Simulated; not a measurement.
# Li3Al3Mo: a trial structure relaxed, part 2 of 3

Aim: relax a trial structure of Li3Al3Mo and see where it ends.

DFT PBE, scalar-relativistic, plane waves, PAW. The steps go on from the part before.

## Step 3: Coarse relaxation

input.yaml reads:

```yaml
crystal:
  lattice:
    - [3.0601733, 0.0, 0.0]
    - [-1.53008665, 2.65018781, 0.0]
    - [0.0, 0.0, 15.83481855]
  atoms:
    - { symbol: Li, position: [0.33333333, 0.66666667, 0.14063576] }
    - { symbol: Li, position: [0.66666667, 0.33333333, 0.2975961] }
    - { symbol: Li, position: [0.33333333, 0.66666667, 0.85936424] }
    - { symbol: Al, position: [0.0, 0.0, 0.0] }
    - { symbol: Al, position: [0.33333333, 0.66666667, 0.59519219] }
    - { symbol: Al, position: [0.66666667, 0.33333333, 0.71872847] }
    - { symbol: Mo, position: [0.0, 0.0, 0.45455643] }
basis:
  ecutwfc: 420
kpoints:
  mp_grid: { grid: [6, 6, 1] }
hamiltonian:
  xc: pbe
scf:
  occupations: { method: gaussian, width: 0.1 }
  lower_state_search: "off"
output:
  forces: true
  stress: true
  eigenvalues: true
relax:
  adjacent_minimum: "off"
  f_tol: 0.04
  max_steps: 70
  cell: { stress_tol: 0.4 }
```

Started as:

```bash
$ dft run input.yaml --threads 1 --pin off --max-ram 2560MiB --backend cpu --events-out ev --progress --plain --runs-dir out
```

Output:

```text
Warning: RAYON_NUM_THREADS=1 ignored (pool sized by the plan → 1); use --threads N
Engine: dft, x86_64-unknown-linux-gnu
Pseudopotentials: kind: paw
Pseudopotential: Li, paw, valence charge 3, recommended cutoff 420 eV (normal), Li.paw
Pseudopotential: Al, paw, valence charge 3, recommended cutoff 420 eV (normal), Al.paw
Pseudopotential: Mo, paw, valence charge 14, recommended cutoff 420 eV (normal), Mo.paw
Functional definition: PBE
  parameter kappa = 0.804
  parameter beta = 0.06672455060314922
  exchange = pbe_x(kappa = kappa, mu = beta*pi^2/3)
  correlation = pbe_c(beta = beta)
Crystal: 7 atoms, lattice volume = 128.421 Å³
Basis set: ecut = 420 eV, 2501 PW (Γ), exchange–correlation on 48×48×216 points (8 copies of the dense FFT grid, shifted against one another)
Bands: 23, of which v1, the nominal top of the filled ones, is band 16 counted from 1 (15 counted from 0)
Symmetry: 6 space group operations
Space group: P3m1 (ITA 156), of the structure as read, at distance tolerance 5.0e-5 Å
k-points: 7 of 36 (time reversal used)
Non-local potential: Li, projectors of the file, l = 0: 3, l = 1: 2, l = 2: 1
Non-local potential: Al, projectors of the file, l = 0: 2, l = 1: 2, l = 2: 1
Non-local potential: Mo, projectors of the file, l = 0: 3, l = 1: 2, l = 2: 2, l = 3: 1
PAW form: soft (Blöchl's): semilocal exchange-correlation on the pseudo side does not see the compensation charge
PAW one-centre angular grid: Li, 110 points (default); XC on 64 Gauss nodes
PAW one-centre angular grid: Al, 110 points (default); XC on 64 Gauss nodes
PAW one-centre angular grid: Mo, 590 points (default); XC on 64 Gauss nodes
Initial density: superposition of atomic densities (neutral atoms: chi_scale 0, normalization atom), corrected by the library's trained network
Initial wavefunctions: pseudopotential atomic-orbital guess
Functional: x = pbe(κ = 0.804, μ = 0.2195149727645171), c = pbe(β = 0.06672455060314922)
SCF iter   1: F=—  HF=-7181.566838 eV  |F-HF|=—  |Δ(HF+E_count)|=         —  Δρ=1.21e-2  dr2=2.89e0  ethr=1.77e-3  ⟨swp⟩=7.6  Hψ=895  notcnv=0
preconditioner: auto → none  [insulator: Δε(μ)=0.100 eV  Ē_g=4.876 eV  σ=0.100 eV  W_gap=0.52  n_scr=10 (ndim 8)  ℏωp=13.9 eV  f_vac=0.000  D(μ)=4.61/eV (n_scr^D=42)  ε∞_Penn≈9.1]
SCF iter   2: F=—  HF=-7181.505278 eV  |F-HF|=—  |Δ(HF+E_count)|=   6.16e-2  Δρ=6.49e-3  dr2=1.17e0  ethr=1.77e-3  ⟨swp⟩=2.0  Hψ=248  notcnv=0  defer=10
SCF iter   3: F=—  HF=-7181.489520 eV  |F-HF|=—  |Δ(HF+E_count)|=   1.58e-2  Δρ=5.28e-3  dr2=1.15e0  ethr=1.77e-3  ⟨swp⟩=2.3  Hψ=205  notcnv=0  defer=10
SCF iter   4: F=—  HF=-7181.446000 eV  |F-HF|=—  |Δ(HF+E_count)|=   4.35e-2  Δρ=2.69e-3  dr2=1.77e-1  ethr=1.77e-3  ⟨swp⟩=1.0  Hψ=207  notcnv=0  defer=3
SCF iter   5: F=—  HF=-7181.440031 eV  |F-HF|=—  |Δ(HF+E_count)|=   5.97e-3  Δρ=1.06e-3  dr2=1.17e-2  ethr=5.52e-4  ⟨swp⟩=1.0  Hψ=160  notcnv=0  defer=5
SCF iter   6: F=—  HF=-7181.439695 eV  |F-HF|=—  |Δ(HF+E_count)|=   3.36e-4  Δρ=4.24e-4  dr2=1.37e-3  ethr=3.66e-5  ⟨swp⟩=1.0  Hψ=150  notcnv=0  defer=5
SCF iter   7: F=—  HF=-7181.439634 eV  |F-HF|=—  |Δ(HF+E_count)|=   6.11e-5  Δρ=1.75e-4  dr2=4.36e-5  ethr=4.28e-6  ⟨swp⟩=1.6  Hψ=163  notcnv=0  defer=5
SCF iter   8: F=—  HF=-7181.439659 eV  |F-HF|=—  |Δ(HF+E_count)|=   2.52e-5  Δρ=6.35e-5  dr2=5.69e-6  ethr=1.36e-7  ⟨swp⟩=1.7  Hψ=182  notcnv=0  defer=7
SCF iter   9: F=—  HF=-7181.439660 eV  |F-HF|=—  |Δ(HF+E_count)|=   9.25e-7  Δρ=2.23e-5  dr2=2.25e-6  ethr=1.78e-8  ⟨swp⟩=1.3  Hψ=169  notcnv=0  defer=7
SCF iter  10: F=—  HF=-7181.439660 eV  |F-HF|=—  |Δ(HF+E_count)|=   2.40e-8  Δρ=1.20e-5  dr2=1.78e-7  ethr=7.04e-9  ⟨swp⟩=1.0  Hψ=150  notcnv=0  defer=7
SCF iter  11: F=—  HF=-7181.439660 eV  |F-HF|=—  |Δ(HF+E_count)|=   4.06e-8  Δρ=4.09e-6  dr2=2.86e-7  ethr=3.13e-10  ⟨swp⟩=9.6  Hψ=681  notcnv=0
SCF iter  12: F=-7181.439660 eV  HF=-7181.439660 eV  |F-HF|=3.22e-9  |Δ(HF+E_count)|=   5.49e-9  Δρ=1.29e-6  dr2=4.65e-9  ethr=3.13e-10  ⟨swp⟩=2.0  Hψ=452  notcnv=0
SCF 1 converged in 12 iterations: F = -7181.439660 eV  dr2 = 4.65e-9
relax step   1: F+E_penalty+E_count = -7181.43966029 eV  Δ(F+E_penalty+E_count) = +0.000e0 eV  max|allowed force component| = 2.044e0 eV/Å  Δτ_max = 0.0000 Å  P = -5.444 GPa  Ω = 128.421 Å³  (12 SCF iters, dr2 threshold 1.00e-7 eV, accepted)
Crystal: 7 atoms, lattice volume = 116.248 Å³
Basis set: ecut = 420 eV, 2261 PW (Γ), exchange–correlation on 48×48×216 points (8 copies of the dense FFT grid, shifted against one another)
Initial density: handed on by an earlier stage of this run
Initial wavefunctions: those handed on with the density
SCF iter   1: F=—  HF=-7182.615411 eV  |F-HF|=—  |Δ(HF+E_count)|=         —  Δρ=2.73e-2  dr2=2.28e1  ethr=3.10e-3  ⟨swp⟩=8.3  Hψ=861  notcnv=0
preconditioner: auto → none  [insulator: Δε(μ)=0.191 eV  Ē_g=5.245 eV  σ=0.100 eV  W_gap=0.73  n_scr=10 (ndim 8)  ℏωp=14.6 eV  f_vac=0.000  D(μ)=3.51/eV (n_scr^D=10)  ε∞_Penn≈8.8]
SCF iter   2: F=—  HF=-7183.077419 eV  |F-HF|=—  |Δ(HF+E_count)|=   4.62e-1  Δρ=2.29e-2  dr2=2.93e1  ethr=3.10e-3  ⟨swp⟩=2.7  Hψ=289  notcnv=0  defer=10
SCF iter   3: F=—  HF=-7182.283729 eV  |F-HF|=—  |Δ(HF+E_count)|=   7.94e-1  Δρ=9.92e-3  dr2=3.02e0  ethr=3.10e-3  ⟨swp⟩=2.0  Hψ=237  notcnv=0  defer=8
SCF iter   4: F=—  HF=-7182.143337 eV  |F-HF|=—  |Δ(HF+E_count)|=   1.40e-1  Δρ=3.45e-3  dr2=5.42e-2  ethr=3.10e-3  ⟨swp⟩=2.0  Hψ=200  notcnv=0  defer=8
SCF iter   5: F=—  HF=-7182.140128 eV  |F-HF|=—  |Δ(HF+E_count)|=   3.21e-3  Δρ=2.34e-3  dr2=3.42e-2  ethr=1.69e-4  ⟨swp⟩=1.9  Hψ=211  notcnv=0  defer=7
SCF iter   6: F=—  HF=-7182.138910 eV  |F-HF|=—  |Δ(HF+E_count)|=   1.22e-3  Δρ=1.50e-3  dr2=4.19e-2  ethr=1.07e-4  ⟨swp⟩=1.4  Hψ=159  notcnv=0  defer=7
SCF iter   7: F=—  HF=-7182.137959 eV  |F-HF|=—  |Δ(HF+E_count)|=   9.50e-4  Δρ=1.14e-3  dr2=1.12e-2  ethr=1.07e-4  ⟨swp⟩=1.1  Hψ=152  notcnv=0  defer=7
SCF iter   8: F=—  HF=-7182.137214 eV  |F-HF|=—  |Δ(HF+E_count)|=   7.46e-4  Δρ=4.99e-4  dr2=8.72e-4  ethr=3.50e-5  ⟨swp⟩=1.0  Hψ=151  notcnv=0  defer=7
SCF iter   9: F=—  HF=-7182.137206 eV  |F-HF|=—  |Δ(HF+E_count)|=   7.38e-6  Δρ=1.84e-4  dr2=1.96e-4  ethr=2.72e-6  ⟨swp⟩=1.0  Hψ=151  notcnv=0  defer=7
SCF iter  10: F=—  HF=-7182.137214 eV  |F-HF|=—  |Δ(HF+E_count)|=   7.24e-6  Δρ=8.37e-5  dr2=5.88e-5  ethr=6.13e-7  ⟨swp⟩=1.0  Hψ=157  notcnv=0  defer=8
SCF iter  11: F=—  HF=-7182.137209 eV  |F-HF|=—  |Δ(HF+E_count)|=   4.38e-6  Δρ=2.81e-5  dr2=6.98e-6  ethr=1.84e-7  ⟨swp⟩=1.1  Hψ=152  notcnv=0  defer=8
SCF iter  12: F=-7182.137209 eV  HF=-7182.137209 eV  |F-HF|=7.51e-10  |Δ(HF+E_count)|=   4.66e-7  Δρ=9.40e-6  dr2=6.98e-8  ethr=2.19e-9  ⟨swp⟩=8.7  Hψ=685  notcnv=0
SCF 2 converged in 12 iterations: F = -7182.137209 eV  dr2 = 6.98e-8
relax step   2: F+E_penalty+E_count = -7182.13720885 eV  Δ(F+E_penalty+E_count) = -6.975e-1 eV  max|allowed force component| = 5.259e-1 eV/Å  Δτ_max = 0.1649 Å  P = -0.237 GPa  Ω = 116.248 Å³  energy of the carried Pulay correction = +1.948e-3 eV  (12 SCF iters, dr2 threshold 7.00e-7 eV, accepted)
Crystal: 7 atoms, lattice volume = 113.926 Å³
Basis set: ecut = 420 eV, 2239 PW (Γ), exchange–correlation on 48×48×216 points (8 copies of the dense FFT grid, shifted against one another)
SCF iter   1: F=—  HF=-7182.254548 eV  |F-HF|=—  |Δ(HF+E_count)|=         —  Δρ=1.14e-2  dr2=1.91e0  ethr=3.10e-3  ⟨swp⟩=8.4  Hψ=857  notcnv=0
preconditioner: auto → none  [insulator: Δε(μ)=0.123 eV  Ē_g=5.345 eV  σ=0.100 eV  W_gap=0.57  n_scr=10 (ndim 8)  ℏωp=14.8 eV  f_vac=0.000  D(μ)=4.22/eV (n_scr^D=30)  ε∞_Penn≈8.6]
SCF iter   2: F=—  HF=-7182.276260 eV  |F-HF|=—  |Δ(HF+E_count)|=   2.17e-2  Δρ=8.52e-3  dr2=1.91e0  ethr=3.10e-3  ⟨swp⟩=1.9  Hψ=224  notcnv=0  defer=1
SCF iter   3: F=—  HF=-7182.198091 eV  |F-HF|=—  |Δ(HF+E_count)|=   7.82e-2  Δρ=4.51e-3  dr2=1.15e-1  ethr=3.10e-3  ⟨swp⟩=1.6  Hψ=162  notcnv=0  defer=1
SCF iter   4: F=—  HF=-7182.191291 eV  |F-HF|=—  |Δ(HF+E_count)|=   6.80e-3  Δρ=3.31e-3  dr2=5.85e-2  ethr=3.61e-4  ⟨swp⟩=1.1  Hψ=191  notcnv=0  defer=4
SCF iter   5: F=—  HF=-7182.189708 eV  |F-HF|=—  |Δ(HF+E_count)|=   1.58e-3  Δρ=1.49e-3  dr2=3.99e-3  ethr=1.83e-4  ⟨swp⟩=1.0  Hψ=170  notcnv=0  defer=2
SCF iter   6: F=—  HF=-7182.189492 eV  |F-HF|=—  |Δ(HF+E_count)|=   2.16e-4  Δρ=7.65e-4  dr2=2.28e-3  ethr=1.25e-5  ⟨swp⟩=1.1  Hψ=153  notcnv=0  defer=2
SCF iter   7: F=—  HF=-7182.189431 eV  |F-HF|=—  |Δ(HF+E_count)|=   6.14e-5  Δρ=3.05e-4  dr2=1.14e-4  ethr=7.12e-6  ⟨swp⟩=1.0  Hψ=152  notcnv=0  defer=2
SCF iter   8: F=—  HF=-7182.189355 eV  |F-HF|=—  |Δ(HF+E_count)|=   7.60e-5  Δρ=1.09e-4  dr2=4.43e-5  ethr=3.58e-7  ⟨swp⟩=1.1  Hψ=154  notcnv=0  defer=1
SCF iter   9: F=—  HF=-7182.189354 eV  |F-HF|=—  |Δ(HF+E_count)|=   1.75e-7  Δρ=4.73e-5  dr2=7.03e-6  ethr=1.38e-7  ⟨swp⟩=1.0  Hψ=152  notcnv=0  defer=1
SCF iter  10: F=—  HF=-7182.189354 eV  |F-HF|=—  |Δ(HF+E_count)|=   6.09e-8  Δρ=1.89e-5  dr2=9.63e-7  ethr=2.20e-8  ⟨swp⟩=1.3  Hψ=155  notcnv=0  defer=1
SCF iter  11: F=-7182.189354 eV  HF=-7182.189354 eV  |F-HF|=5.05e-7  |Δ(HF+E_count)|=   1.90e-8  Δρ=1.04e-5  dr2=5.71e-7  ethr=2.19e-9  ⟨swp⟩=7.9  Hψ=592  notcnv=0
SCF 3 converged in 11 iterations: F = -7182.189354 eV  dr2 = 5.71e-7
relax step   3: F+E_penalty+E_count = -7182.18935394 eV  Δ(F+E_penalty+E_count) = -5.215e-2 eV  max|allowed force component| = 2.421e-1 eV/Å  Δτ_max = 0.0907 Å  P = +0.639 GPa  Ω = 113.926 Å³  energy of the carried Pulay correction = +2.342e-3 eV  (11 SCF iters, dr2 threshold 7.00e-7 eV, accepted)
Crystal: 7 atoms, lattice volume = 115.382 Å³
Basis set: ecut = 420 eV, 2251 PW (Γ), exchange–correlation on 48×48×216 points (8 copies of the dense FFT grid, shifted against one another)
iter 1 solved again at ethr=9.86e-4 eV; its pass at ethr=3.10e-3 eV (dr2=3.15e-1 eV) is discarded
SCF iter   1: F=—  HF=-7182.208577 eV  |F-HF|=—  |Δ(HF+E_count)|=         —  Δρ=4.97e-3  dr2=3.14e-1  ethr=9.86e-4  ⟨swp⟩=1.0  Hψ=980  notcnv=0
preconditioner: auto → Kerker (q_TF=auto, 2.203 Å⁻¹)  [metal: Δε(μ)=0.046 eV  Ē_g=5.320 eV  σ=0.100 eV  W_gap=0.25  n_scr=10 (ndim 8)  ℏωp=14.7 eV  f_vac=0.000  D(μ)=6.51/eV (n_scr^D=82)]
SCF iter   2: F=—  HF=-7182.200305 eV  |F-HF|=—  |Δ(HF+E_count)|=   8.27e-3  Δρ=2.19e-3  dr2=2.25e-2  ethr=9.82e-4  ⟨swp⟩=1.0  Hψ=161  notcnv=0
preconditioner: auto → none  [insulator: Δε(μ)=0.320 eV  Ē_g=5.320 eV  σ=0.100 eV  W_gap=0.57  n_scr=10 (ndim 8)  ℏωp=14.7 eV  f_vac=0.000  D(μ)=6.30/eV (n_scr^D=70)  ε∞_Penn≈8.6]
SCF iter   3: F=—  HF=-7182.199499 eV  |F-HF|=—  |Δ(HF+E_count)|=   8.06e-4  Δρ=7.39e-4  dr2=1.56e-2  ethr=7.03e-5  ⟨swp⟩=1.0  Hψ=161  notcnv=0
SCF iter   4: F=—  HF=-7182.199703 eV  |F-HF|=—  |Δ(HF+E_count)|=   2.04e-4  Δρ=6.50e-4  dr2=1.66e-2  ethr=4.89e-5  ⟨swp⟩=1.1  Hψ=162  notcnv=0
SCF iter   5: F=—  HF=-7182.199258 eV  |F-HF|=—  |Δ(HF+E_count)|=   4.44e-4  Δρ=3.30e-4  dr2=2.43e-3  ethr=4.89e-5  ⟨swp⟩=1.0  Hψ=161  notcnv=0
SCF iter   6: F=—  HF=-7182.199114 eV  |F-HF|=—  |Δ(HF+E_count)|=   1.44e-4  Δρ=1.29e-4  dr2=1.99e-4  ethr=7.58e-6  ⟨swp⟩=1.0  Hψ=161  notcnv=0
SCF iter   7: F=—  HF=-7182.199078 eV  |F-HF|=—  |Δ(HF+E_count)|=   3.60e-5  Δρ=5.41e-5  dr2=1.77e-5  ethr=6.21e-7  ⟨swp⟩=1.0  Hψ=161  notcnv=0
SCF iter   8: F=—  HF=-7182.199077 eV  |F-HF|=—  |Δ(HF+E_count)|=   1.62e-6  Δρ=2.31e-5  dr2=7.38e-7  ethr=5.54e-8  ⟨swp⟩=1.4  Hψ=168  notcnv=0
SCF iter   9: F=-7182.199077 eV  HF=-7182.199077 eV  |F-HF|=1.42e-8  |Δ(HF+E_count)|=   2.59e-8  Δρ=1.05e-5  dr2=6.30e-8  ethr=2.19e-9  ⟨swp⟩=4.6  Hψ=537  notcnv=0
SCF 4 converged in 9 iterations: F = -7182.199077 eV  dr2 = 6.30e-8
relax step   4: F+E_penalty+E_count = -7182.19907676 eV  Δ(F+E_penalty+E_count) = -9.723e-3 eV  max|allowed force component| = 2.562e-2 eV/Å  Δτ_max = 0.0464 Å  P = -0.069 GPa  Ω = 115.382 Å³  energy of the carried Pulay correction = +2.094e-3 eV  (9 SCF iters, dr2 threshold 7.00e-7 eV, accepted)
Basis set: ecut = 420 eV, 2251 PW (Γ), exchange–correlation on 40×40×240 points (8 copies of the dense FFT grid, shifted against one another)
Initial wavefunctions: pseudopotential atomic-orbital guess (no wavefunctions were taken with the density)
iter 1 solved again at ethr=3.41e-6 eV; its pass at ethr=3.10e-3 eV (dr2=1.09e-3 eV) is discarded
SCF iter   1: F=—  HF=-7182.197810 eV  |F-HF|=—  |Δ(HF+E_count)|=         —  Δρ=1.11e-4  dr2=1.61e-6  ethr=3.41e-6  ⟨swp⟩=2.4  Hψ=1154  notcnv=0
eigensolver tolerance schedule: the retry pair's looser diagonalisation over-reported the residual by 676.68 of it (diagonalisation noise at 2.93 of the residual, at the tolerance the schedule requests for it); recorded, not acted on — ethr = c·dr2/N_el stays at c = 1.0e-1
preconditioner: auto → none  [insulator: Δε(μ)=0.307 eV  Ē_g=5.318 eV  σ=0.100 eV  W_gap=0.53  n_scr=10 (ndim 8)  ℏωp=14.7 eV  f_vac=0.000  D(μ)=6.11/eV (n_scr^D=68)  ε∞_Penn≈8.6]
SCF iter   2: F=—  HF=-7182.197836 eV  |F-HF|=—  |Δ(HF+E_count)|=   2.54e-5  Δρ=5.52e-5  dr2=1.11e-6  ethr=5.03e-9  ⟨swp⟩=2.0  Hψ=275  notcnv=0
SCF iter   3: F=—  HF=-7182.197840 eV  |F-HF|=—  |Δ(HF+E_count)|=   3.64e-6  Δρ=2.68e-5  dr2=1.34e-5  ethr=3.47e-9  ⟨swp⟩=2.0  Hψ=198  notcnv=0  recentre
SCF iter   4: F=—  HF=-7182.197840 eV  |F-HF|=—  |Δ(HF+E_count)|=   2.30e-7  Δρ=1.04e-5  dr2=2.81e-6  ethr=3.47e-9  ⟨swp⟩=1.4  Hψ=171  notcnv=0
SCF iter   5: F=—  HF=-7182.197840 eV  |F-HF|=—  |Δ(HF+E_count)|=   1.34e-7  Δρ=6.15e-6  dr2=8.19e-8  ethr=3.47e-9  ⟨swp⟩=1.3  Hψ=163  notcnv=0
SCF iter   6: F=—  HF=-7182.197840 eV  |F-HF|=—  |Δ(HF+E_count)|=   3.16e-8  Δρ=1.67e-6  dr2=9.61e-9  ethr=2.56e-10  ⟨swp⟩=1.0  Hψ=161  notcnv=0
SCF iter   7: F=-7182.197840 eV  HF=-7182.197840 eV  |F-HF|=2.54e-9  |Δ(HF+E_count)|=   2.51e-9  Δρ=6.85e-7  dr2=2.97e-9  ethr=1.40e-11  ⟨swp⟩=3.3  Hψ=436  notcnv=0
SCF 5 converged in 7 iterations: F = -7182.197840 eV  dr2 = 2.97e-9
relax step   5: F+E_penalty+E_count = -7182.19783964 eV  Δ(F+E_penalty+E_count) = +1.237e-3 eV  max|allowed force component| = 2.544e-2 eV/Å  Δτ_max = 0.0000 Å  P = -0.075 GPa  Ω = 115.382 Å³  stress off target by 1.27e-1 GPa  SCF on the basis re-selected at this cell (its energy is not comparable with the rows above)  (7 SCF iters)
basis re-selected at this cell: Δ(F+E_penalty+E_count) = +1.237e-3 eV, ΔP = -0.006 GPa vs the last step (what re-selecting the basis moved, of the pressure what is left beyond the Pulay correction that the steps carried, after the strain that the cell walked since its last selection, with what the two solves' SCF thresholds leave and, on support functions, any second-order correction that the steps lacked; it is no measure of the basis error at this ecutwfc). The dense FFT grid was sized anew with the basis: this SCF ran on 20×20×120 points, the steps before it on 24×24×108, so part of this shift can come from that change (see relax.cell in the input reference). This SCF's stress stands 1.27e-1 GPa from its target on what of the cell is left free (relax.cell.stress_tol is 4.00e-1 GPa) and its largest allowed force component is 2.54e-2 eV/Å (relax.f_tol is 4.00e-2 eV/Å): within both
SCF converged after 7 iterations
Free energy (F): -7182.197840 eV
Harris-Foulkes:  -7182.197840 eV  (|F-HF|=2.54e-9)
Internal energy: -7182.167286 eV  (E = F + TS)
E sigma→0 (E₀):  -7182.182563 eV
Entropy (-TS):   -0.030554 eV (-4.365 meV/atom)
Fermi energy:    6.659577 eV
--- Per-component energies (eV) ---
  E_band       = -444.222054
  E_kinetic    = 572.698316
  E_local      = -4613.720939  (includes V_loc(G=0)·N_el)
  E_nonlocal   = 75.771191
  E_hartree    = 2034.419220
  E_xc         = -332.757690
  E_vxc        = -354.500808  (∫ρ·V_xc dr)
  E_paw        = -4666.730654  (= ΣΔE_a)
  E_vpaw       = -193.308948  (= ΣTr[D̂ρ^β])
  E_aug_tail   = 0.000095  (compensation charges beyond the density's cutoff)
  E_ewald      = -251.846825
  E_smearing   = -0.030554  (= −TS)
  E_closure    = 0.000000  (closes the sum)
  Σ components = -7182.197840   (vs F -7182.197840, Δ=0.00e0)
--- Forces (eV/Å), atoms counted from 1 ---
  atom   1  Li     0.00000000     0.00000000     0.02543126
  atom   2  Li     0.00000000     0.00000000    -0.01084632
  atom   3  Li    -0.00000000    -0.00000000    -0.00414798
  atom   4  Al    -0.00000000    -0.00000000    -0.00788313
  atom   5  Al    -0.00000000     0.00000000    -0.02491771
  atom   6  Al     0.00000000    -0.00000000     0.00022098
  atom   7  Mo    -0.00000000    -0.00000000     0.02208746
  max |Σ_I F_I| component: 5.54e-5 eV/Å
--- Stress (GPa, compression-positive) ---
       -0.126845       0.000000       0.000000
        0.000000      -0.126845       0.000000
        0.000000       0.000000       0.029416
  P = ⅓ Tr σ = -0.0748 GPa (-0.748 kbar)
--- Band table (eV; the first three rows and the last of 7) ---
  k-point 0: bands = ["-53.9737", "-39.2593", "-39.2335", "-39.2083", "-28.1319", "-27.5269", "-27.5269", "-3.5090", "-1.5677", "-0.8644", "1.8004", "3.1438", "3.8782", "4.3095", "5.5331", "6.4551", "6.4551", "8.3387", "8.6660", "8.6660", "9.9248", "12.8959", "14.4010"]
  k-point 1: bands = ["-53.9424", "-39.2528", "-39.2269", "-39.2020", "-28.0978", "-27.7524", "-27.5789", "-2.8544", "-0.9210", "-0.2165", "2.5826", "3.6185", "4.4040", "4.5890", "5.7779", "5.8960", "7.2478", "7.6609", "8.3871", "9.4422", "10.2561", "12.6129", "13.5302"]
  k-point 2: bands = ["-53.8792", "-39.2399", "-39.2138", "-39.1892", "-28.1873", "-28.0288", "-27.6814", "-0.9331", "0.9924", "1.5323", "3.5076", "4.2436", "5.0404", "5.3977", "6.2919", "6.9768", "7.3528", "7.8459", "7.9711", "8.8301", "9.2768", "10.1772", "11.0318"]
  k-point 6: bands = ["-53.8314", "-39.2303", "-39.2039", "-39.1796", "-28.1409", "-28.1363", "-27.9769", "3.5041", "3.5313", "4.0316", "4.7048", "5.4379", "5.6622", "5.7088", "5.7736", "5.8954", "5.8996", "6.2939", "7.5962", "8.1767", "8.6080", "8.8789", "9.7721"]
--- Relaxed structure (4 steps of the walk, 4 accepted, 1 SCFs on fresh bases) ---
  F+E_penalty+E_count = -7182.19783964 eV   max|allowed force component| = 2.544e-2 eV/Å   (the final SCF, on the basis selected at the relaxed cell)
  cell:  # Å, volume = 115.3817 Å³
    - [2.8661385330924904, 0.0, -1.536788788726725e-17]
    - [-1.4330692665462452, 2.4821487804235627, 7.683943943633626e-18]
    - [-7.952089397974348e-17, 2.5790734071847915e-32, 16.218548553212386]
  atoms:
    - { symbol: Li, position: [0.3333333333333334, 0.6666666666666669, 0.1383680893914746] }
    - { symbol: Li, position: [0.6666666666666669, 0.3333333333333334, 0.3035998461967114] }
    - { symbol: Li, position: [0.3333333333333334, 0.6666666666666669, 0.8614726988151488] }
    - { symbol: Al, position: [5.565064538426992e-17, 5.2112509285377515e-17, 0.004195156461900737] }
    - { symbol: Al, position: [0.3333333333333334, 0.6666666666666669, 0.5838391244755895] }
    - { symbol: Al, position: [0.6666666666666669, 0.3333333333333334, 0.7236727478559022] }
    - { symbol: Mo, position: [5.045918167355466e-17, 5.2112509285377515e-17, 0.45092552680327286] }
```

Wall time 15 s (1 thread of Intel Xeon at 2.70GHz, shared host); peak memory 0.38 GiB.

Step by step:

```csv
step,energy from step 1 (eV/cell),largest force component (eV/Å),pressure (GPa),volume (Å³)
1,0.0000,2.0443,-5.44,128.42
2,-0.6975,0.5259,-0.24,116.25
3,-0.7497,0.2421,0.64,113.93
4,-0.7594,0.0256,-0.07,115.38
5,-0.7582,0.0254,-0.07,115.38
```

Step 1 is the start. Step 5 repeats the geometry before it on a plane-wave basis chosen anew for that cell, so its energy need not be comparable with the rows above.

|  | before | after | change |
| --- | --- | --- | --- |
| a (Å) | 3.060 | 2.866 | -6.3 % |
| b (Å) | 3.060 | 2.866 | -6.3 % |
| c (Å) | 15.835 | 16.219 | +2.4 % |
| volume (Å³/atom) | 18.35 | 16.48 | -10.2 % |
| shortest distance (Å) | 2.636 | 2.718 | +3.1 % |
| space group (0.01 Å) | P3m1 | P3m1 | same |

Forces and stress were held to the start's 6 operations: a distortion of lower symmetry was not tested.

[end of part 2 of 3]
